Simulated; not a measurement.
**SrLi2PS4 (element-swapped structure): how the settings move a single-point run**

How sensitive is a single-point run of SrLi2PS4 (element-swapped structure) to its settings? A reference run comes first, then four runs with altered input.

Computed with an electronic-structure code (reference: DFT r2SCAN, plane waves, PAW, scalar-relativistic, no spin polarisation, unless a step's input says otherwise).

## (1) The structure to begin with

It takes space group I-42m (No. 121, tetragonal). The conventional cell has a = 6.558 Å, b = 6.558 Å, c = 7.770 Å, α = 90.00°, β = 90.00°, γ = 90.00°. P (site symmetry -42m) is surrounded by 4 S at 2.21 Å. S (site symmetry m) is surrounded by 1 P at 2.21 Å and 2 Li at 2.47 Å and 2 Sr at 3.09 to 3.19 Å. Around Sr (site symmetry -42m) lie 8 S at 3.09 to 3.19 Å. Li (site symmetry -4) has 4 S at 2.47 Å as nearest neighbours.

Structure file:

```
P S Sr Li
1.0
    -3.27902    3.27902    3.88500
     3.27902   -3.27902    3.88500
     3.27902    3.27902   -3.88500
P S Sr Li
1 4 1 2
Direct
  0.50000 0.50000 0.00000
  0.14205 0.53335 0.00000
  0.46665 0.46665 0.60870
  0.53335 0.14205 0.00000
  0.85795 0.85795 0.39130
  0.00000 0.00000 0.00000
  0.75000 0.25000 0.50000
  0.25000 0.75000 0.50000
```

## (2) Reference

The input, input.yaml:

```yaml
crystal:
  lattice:
    - [-3.27902, 3.27902, 3.885002]
    - [3.27902, -3.27902, 3.885002]
    - [3.27902, 3.27902, -3.885002]
  atoms:
    - { symbol: P, position: [0.5, 0.5, 0.0] }
    - { symbol: S, position: [0.14205, 0.53335, 0.0] }
    - { symbol: S, position: [0.46665, 0.46665, 0.6087] }
    - { symbol: S, position: [0.53335, 0.14205, 0.0] }
    - { symbol: S, position: [0.85795, 0.85795, 0.3913] }
    - { symbol: Sr, position: [0.0, 0.0, 0.0] }
    - { symbol: Li, position: [0.75, 0.25, 0.5] }
    - { symbol: Li, position: [0.25, 0.75, 0.5] }
  symmetry: { tolerance: 0.0003 }
kpoints:
  mp_grid: { grid: [4, 4, 4], shift: [0, 0, 0] }
magnetization:
  spin_polarized: false
scf:
  occupations: { method: gaussian, width: 0.0178 }
hamiltonian:
  pseudopotentials: { kind: paw }
  xc: r2scan
basis:
  ecutwfc: 500
output:
  forces: true
  stress: true
  eigenvalues: true
  write_density: true
  write_potential: true
  elf: true
  volumetric_format: npy
```

Launch:

```
$ dft run input.yaml --threads 1 --pin off --max-ram 2560MiB --backend cpu --events-out ev --progress --plain --runs-dir out
```

What it wrote, cut to the lines that bear on the results:

```text
Warning: RAYON_NUM_THREADS=1 ignored (pool sized by the plan → 1); use --threads N
[...]
Pseudopotentials: kind: paw
Pseudopotential: P, paw, valence charge 5, recommended cutoff 500 eV (meta_gga), P.paw
Pseudopotential: S, paw, valence charge 6, recommended cutoff 500 eV (meta_gga), S.paw
Pseudopotential: Sr, paw, valence charge 10, recommended cutoff 500 eV (meta_gga), Sr.paw
Pseudopotential: Li, paw, valence charge 3, recommended cutoff 500 eV (meta_gga), Li.paw
Functional definition: r2SCAN
[...]
Crystal: 8 atoms, lattice volume = 167.086 Å³
Basis set: ecut = 500 eV, 4227 PW (Γ), exchange–correlation on 180×180×180 points (64 copies of the dense FFT grid, shifted against one another)
Bands: 31, of which v1, the nominal top of the filled ones, is band 23 counted from 1 (22 counted from 0)
Symmetry: 8 space group operations
Space group: I-42m (ITA 121), of the structure as read, at distance tolerance 1.7e-3 Å
k-points: 13 of 64 (time reversal used)
[...]
SCF iter   1: F=—  HF=-8357.230598 eV  |F-HF|=—  |Δ(HF+E_count)|=         —  Δρ=4.56e-3  dr2=3.45e-2  dr2_τ=3.35e-2  ethr=1.77e-3  ⟨swp⟩=9.9  Hψ=2471  notcnv=0
[...]
SCF iter   6: F=-8357.335682 eV  HF=-8357.335682 eV  |F-HF|=3.81e-8  |Δ(HF+E_count)|=   2.35e-7  Δρ=6.16e-6  dr2=6.99e-8  dr2_τ=7.01e-9  ethr=2.22e-10  ⟨swp⟩=16.5  Hψ=3736  notcnv=0
[...]
SCF converged after 6 iterations
Free energy (F): -8357.335682 eV
[...]
E sigma→0 (E₀):  -8357.334047 eV
Entropy (-TS):   -0.003270 eV (-0.409 meV/atom)
Fermi energy:    6.734194 eV
[...]
--- Forces (eV/Å), atoms counted from 1 ---
  atom   1  P     -0.00000000     0.00000000    -0.00000000
  atom   2  S     -0.18654722     0.18654722     0.11839471
  atom   3  S      0.18654722     0.18654722    -0.11839471
  atom   4  S      0.18654722    -0.18654722     0.11839471
  atom   5  S     -0.18654722    -0.18654722    -0.11839471
  atom   6  Sr     0.00000000     0.00000000    -0.00000000
  atom   7  Li    -0.00000000    -0.00000000     0.00000000
  atom   8  Li    -0.00000000    -0.00000000     0.00000000
[...]
--- Stress (GPa, compression-positive) ---
       -1.190802       0.000000      -0.000000
        0.000000      -1.190802       0.000000
       -0.000000       0.000000      -0.899361
  P = ⅓ Tr σ = -1.0937 GPa (-10.937 kbar)
--- Band table (eV; the first three rows and the last of 13) ---
[...]
```

Wall time 31 s (1 thread of Arm Neoverse N1, shared host); peak memory 0.72 GiB.

## (3) Changing settings: n_extra_bands 1

input.yaml: that of step 2 with these lines changed.

```diff
@@ -21,2 +21,3 @@
   occupations: { method: gaussian, width: 0.0178 }
+  n_extra_bands: 1
 hamiltonian:
```

Launch:

```
$ dft run input.yaml --threads 1 --pin off --max-ram 2560MiB --backend cpu --events-out ev --progress --plain --runs-dir out
```

What it wrote, cut to the lines that bear on the results:

```text
Warning: RAYON_NUM_THREADS=1 ignored (pool sized by the plan → 1); use --threads N
scf.n_extra_bands = 1 over 23 filled bands (N_el = 45.0): the run solves 24 bands
[...]
[... 6 set-up lines as earlier in the session ...]
[...]
Crystal: 8 atoms, lattice volume = 167.086 Å³
Basis set: ecut = 500 eV, 4227 PW (Γ), exchange–correlation on 180×180×180 points (64 copies of the dense FFT grid, shifted against one another)
Bands: 24, of which v1, the nominal top of the filled ones, is band 23 counted from 1 (22 counted from 0)
[...]
SCF converged after 7 iterations
Free energy (F): -8357.335682 eV
[...]
E sigma→0 (E₀):  -8357.334047 eV
Entropy (-TS):   -0.003270 eV (-0.409 meV/atom)
Fermi energy:    6.734154 eV
[...]
--- Forces (eV/Å), atoms counted from 1 ---
  atom   1  P     -0.00000000     0.00000000    -0.00000000
  atom   2  S     -0.18653242     0.18653242     0.11836334
  atom   3  S      0.18653242     0.18653242    -0.11836334
  atom   4  S      0.18653242    -0.18653242     0.11836334
  atom   5  S     -0.18653242    -0.18653242    -0.11836334
  atom   6  Sr     0.00000000     0.00000000    -0.00000000
  atom   7  Li    -0.00000000    -0.00000000     0.00000000
  atom   8  Li    -0.00000000    -0.00000000     0.00000000
[...]
--- Stress (GPa, compression-positive) ---
       -1.190670       0.000000      -0.000000
        0.000000      -1.190670       0.000000
       -0.000000       0.000000      -0.899251
  P = ⅓ Tr σ = -1.0935 GPa (-10.935 kbar)
--- Band table (eV; the first three rows and the last of 13) ---
[... band rows left out ...]
[...]
```

Run time: 31 s. Hardware: 1 thread of Arm Neoverse N1, shared host; peak memory 0.71 GiB.

With the changed band count the energy agrees within 0.5 meV/atom. Cost: 7 SCF cycles against 6.

## (4) Variant: mp_grid.shift [0.5, 0.5, 0.5], occupations.method fermi_dirac, occupations.width 0.005

input.yaml: that of step 2 with these lines changed.

```diff
@@ -16,3 +16,3 @@
 kpoints:
-  mp_grid: { grid: [4, 4, 4], shift: [0, 0, 0] }
+  mp_grid: { grid: [4, 4, 4], shift: [0.5, 0.5, 0.5] }
 magnetization:
@@ -20,3 +20,3 @@
 scf:
-  occupations: { method: gaussian, width: 0.0178 }
+  occupations: { method: fermi_dirac, width: 0.005 }
 hamiltonian:
@@ -30,5 +30 @@
   eigenvalues: true
-  write_density: true
-  write_potential: true
-  elf: true
-  volumetric_format: npy
```

Launch:

```
$ dft run input.yaml --threads 1 --pin off --max-ram 2560MiB --backend cpu --events-out ev --progress --plain --runs-dir out
```

What it wrote, cut to the lines that bear on the results:

```text
Warning: RAYON_NUM_THREADS=1 ignored (pool sized by the plan → 1); use --threads N
[...]
[... 6 set-up lines as earlier in the session ...]
[...]
Crystal: 8 atoms, lattice volume = 167.086 Å³
Basis set: ecut = 500 eV, 4227 PW (Γ), exchange–correlation on 180×180×180 points (64 copies of the dense FFT grid, shifted against one another)
Bands: 31, of which v1, the nominal top of the filled ones, is band 23 counted from 1 (22 counted from 0)
[... 1 set-up line as earlier in the session ...]
[...]
SCF converged after 6 iterations
Free energy (F): -8357.342417 eV
[...]
E sigma→0 (E₀):  -8357.341921 eV
Entropy (-TS):   -0.000993 eV (-0.124 meV/atom)
Fermi energy:    6.744715 eV
[...]
--- Forces (eV/Å), atoms counted from 1 ---
  atom   1  P     -0.00000000     0.00000000    -0.00000000
  atom   2  S     -0.17650317     0.17650317     0.14768601
  atom   3  S      0.17650317     0.17650317    -0.14768601
  atom   4  S      0.17650317    -0.17650317     0.14768601
  atom   5  S     -0.17650317    -0.17650317    -0.14768601
  atom   6  Sr     0.00000000     0.00000000    -0.00000000
  atom   7  Li    -0.00000000    -0.00000000     0.00000000
  atom   8  Li    -0.00000000    -0.00000000     0.00000000
[...]
--- Stress (GPa, compression-positive) ---
       -1.234979       0.000000      -0.000000
        0.000000      -1.234979       0.000000
       -0.000000       0.000000      -0.963927
  P = ⅓ Tr σ = -1.1446 GPa (-11.446 kbar)
--- Band table (eV; the first three rows and the last of 11) ---
[...]
```

Run time: 24 s. Hardware: 1 thread of Arm Neoverse N1, shared host; peak memory 0.72 GiB.

Changing the k-point mesh and smearing moves the energy by -1.0 meV/atom (σ→0 values). More than one kind of setting changed, and this run alone doesn't tell their shares apart.

## (5) Variant: xc lda

input.yaml: that of step 2 with these lines changed.

```diff
@@ -23,3 +23,3 @@
   pseudopotentials: { kind: paw }
-  xc: r2scan
+  xc: lda
 basis:
@@ -30,5 +30 @@
   eigenvalues: true
-  write_density: true
-  write_potential: true
-  elf: true
-  volumetric_format: npy
```

Launch:

```
$ dft run input.yaml --threads 1 --pin off --max-ram 2560MiB --backend cpu --events-out ev --progress --plain --runs-dir out
```

What it wrote, cut to the lines that bear on the results:

```text
Warning: RAYON_NUM_THREADS=1 ignored (pool sized by the plan → 1); use --threads N
[...]
[... 1 set-up line as earlier in the session ...]
Pseudopotential: P, paw, valence charge 5, recommended cutoff 420 eV (normal), P.paw
Pseudopotential: S, paw, valence charge 6, recommended cutoff 420 eV (normal), S.paw
Pseudopotential: Sr, paw, valence charge 10, recommended cutoff 420 eV (normal), Sr.paw
Pseudopotential: Li, paw, valence charge 3, recommended cutoff 420 eV (normal), Li.paw
Functional definition: SPW92
[...]
Crystal: 8 atoms, lattice volume = 167.086 Å³
Basis set: ecut = 500 eV, 4227 PW (Γ)
Bands: 31, of which v1, the nominal top of the filled ones, is band 23 counted from 1 (22 counted from 0)
[... 2 set-up lines as earlier in the session ...]
k-points: 13 of 64 (time reversal used)
[...]
SCF converged after 8 iterations
Free energy (F): -8060.418831 eV
[...]
E sigma→0 (E₀):  -8060.417440 eV
Entropy (-TS):   -0.002783 eV (-0.348 meV/atom)
Fermi energy:    6.346179 eV
[...]
--- Forces (eV/Å), atoms counted from 1 ---
  atom   1  P     -0.00000000     0.00000000    -0.00000000
  atom   2  S     -0.17768208     0.17768208     0.04295152
  atom   3  S      0.17768208     0.17768208    -0.04295152
  atom   4  S      0.17768208    -0.17768208     0.04295152
  atom   5  S     -0.17768208    -0.17768208    -0.04295152
  atom   6  Sr     0.00000000     0.00000000     0.00000000
  atom   7  Li    -0.00000000    -0.00000000     0.00000000
  atom   8  Li    -0.00000000    -0.00000000     0.00000000
[...]
--- Stress (GPa, compression-positive) ---
       -4.174557       0.000000       0.000000
        0.000000      -4.174557       0.000000
        0.000000       0.000000      -3.623843
  P = ⅓ Tr σ = -3.9910 GPa (-39.910 kbar)
--- Band table (eV; the first three rows and the last of 13) ---
[...]
```

Run time: 14 s. Hardware: 1 thread of Arm Neoverse N1, shared host; peak memory 0.37 GiB.

A change of functional puts the total energy on another scale; the pressure goes from -1.1 to -4.0 GPa and the largest force goes from 0.29 to 0.25 eV/Å. At this fixed cell a lower pressure means that this functional prefers a smaller volume than the reference.

## (6) Changing settings: mixing.algorithm msr1, mixing.beta 0.3

input.yaml: that of step 2 with these lines changed.

```diff
@@ -21,2 +21,3 @@
   occupations: { method: gaussian, width: 0.0178 }
+  mixing: { algorithm: msr1, beta: 0.3 }
 hamiltonian:
@@ -30,5 +31 @@
   eigenvalues: true
-  write_density: true
-  write_potential: true
-  elf: true
-  volumetric_format: npy
```

Launch:

```
$ dft run input.yaml --threads 1 --pin off --max-ram 2560MiB --backend cpu --events-out ev --progress --plain --runs-dir out
```

What it wrote, cut to the lines that bear on the results:

```text
Warning: RAYON_NUM_THREADS=1 ignored (pool sized by the plan → 1); use --threads N
[...]
[... 6 set-up lines as earlier in the session ...]
[...]
Crystal: 8 atoms, lattice volume = 167.086 Å³
Basis set: ecut = 500 eV, 4227 PW (Γ), exchange–correlation on 180×180×180 points (64 copies of the dense FFT grid, shifted against one another)
Bands: 31, of which v1, the nominal top of the filled ones, is band 23 counted from 1 (22 counted from 0)
[... 1 set-up line as earlier in the session ...]
[...]
SCF converged after 7 iterations
Free energy (F): -8357.335682 eV
[...]
E sigma→0 (E₀):  -8357.334047 eV
Entropy (-TS):   -0.003270 eV (-0.409 meV/atom)
Fermi energy:    6.734182 eV
[...]
--- Forces (eV/Å), atoms counted from 1 ---
  atom   1  P      0.00000000     0.00000000    -0.00000000
  atom   2  S     -0.18654962     0.18654962     0.11837877
  atom   3  S      0.18654962     0.18654962    -0.11837877
  atom   4  S      0.18654962    -0.18654962     0.11837877
  atom   5  S     -0.18654962    -0.18654962    -0.11837877
  atom   6  Sr     0.00000000     0.00000000     0.00000000
  atom   7  Li    -0.00000000    -0.00000000     0.00000000
  atom   8  Li    -0.00000000    -0.00000000     0.00000000
[...]
--- Stress (GPa, compression-positive) ---
       -1.190773       0.000000      -0.000000
        0.000000      -1.190773       0.000000
       -0.000000       0.000000      -0.899345
  P = ⅓ Tr σ = -1.0936 GPa (-10.936 kbar)
--- Band table (eV; the first three rows and the last of 13) ---
[...]
```

It took 25 s on 1 thread of Arm Neoverse N1, shared host; peak memory 0.73 GiB.

With the changed mixing the energy agrees within 0.5 meV/atom.

## (7) All runs together

| run | ending | energy change | pressure (GPa) | gap (eV) | force (eV/Å) | cycles | time |
| --- | --- | --- | --- | --- | --- | --- | --- |
| reference | converged | 0 | -1.1 | 0.00 | 0.29 | 6 | 31 s |
| 1: n_extra_bands 1 | converged | 0.0 meV/atom | -1.1 | 0.00 | 0.29 | 7 | 31 s |
| 2: mp_grid.shift [0.5, 0.5, 0.5], occupations.method fermi_dirac, occupations.width 0.005 | converged | -1.0 meV/atom (σ→0) | -1.1 | 0.00 | 0.29 | 6 | 24 s |
| 3: xc lda | converged | not comparable | -4.0 | 0.00 | 0.25 | 8 | 14 s |
| 4: mixing.algorithm msr1, mixing.beta 0.3 | converged | 0.0 meV/atom | -1.1 | 0.00 | 0.29 | 7 | 25 s |

Times don't compare one to one where runs were asked for different outputs or read a saved state (see the inputs); cycles may leave out searches for a lower state.

Residual by cycle in the longest SCF loop of each run; runs are numbered as in the table. The quantity is the density residual dr2, in eV.

| cycle | reference | run 1 | run 2 | run 3 | run 4 |
| --- | --- | --- | --- | --- | --- |
| 1 | 0.0345 | 0.0344 | 0.0349 | 0.0401 | 0.0345 |
| 2 | 0.00785 | 0.00886 | 0.00785 | 0.0155 | 0.0158 |
| 3 | 4.6e-4 | 4.1e-4 | 4.6e-4 | 0.00114 | 5.5e-4 |
| 4 | 1.2e-5 | 1.8e-5 | 1.2e-5 | 1.3e-4 | 5.5e-5 |
| 5 | 1.3e-6 | 9.3e-7 | 1.4e-6 | 1.3e-5 | 5.0e-6 |
| 6 | 7.0e-8 | 1.0e-7 | 5.8e-8 | 7.4e-7 | 2.9e-7 |
| 7 | - | 6.0e-9 | - | 1.1e-7 | 6.1e-8 |
| 8 | - | - | - | 6.3e-9 | - |

**Reading.** The pressure spans -4.0 to -1.1 GPa over the reference and the converged variants.

The reference is no final answer either: it is run without spin, though an odd electron count or open d shells could carry moments; its mesh is coarse for a cell with so small a gap or none; the structure is made up and not relaxed.
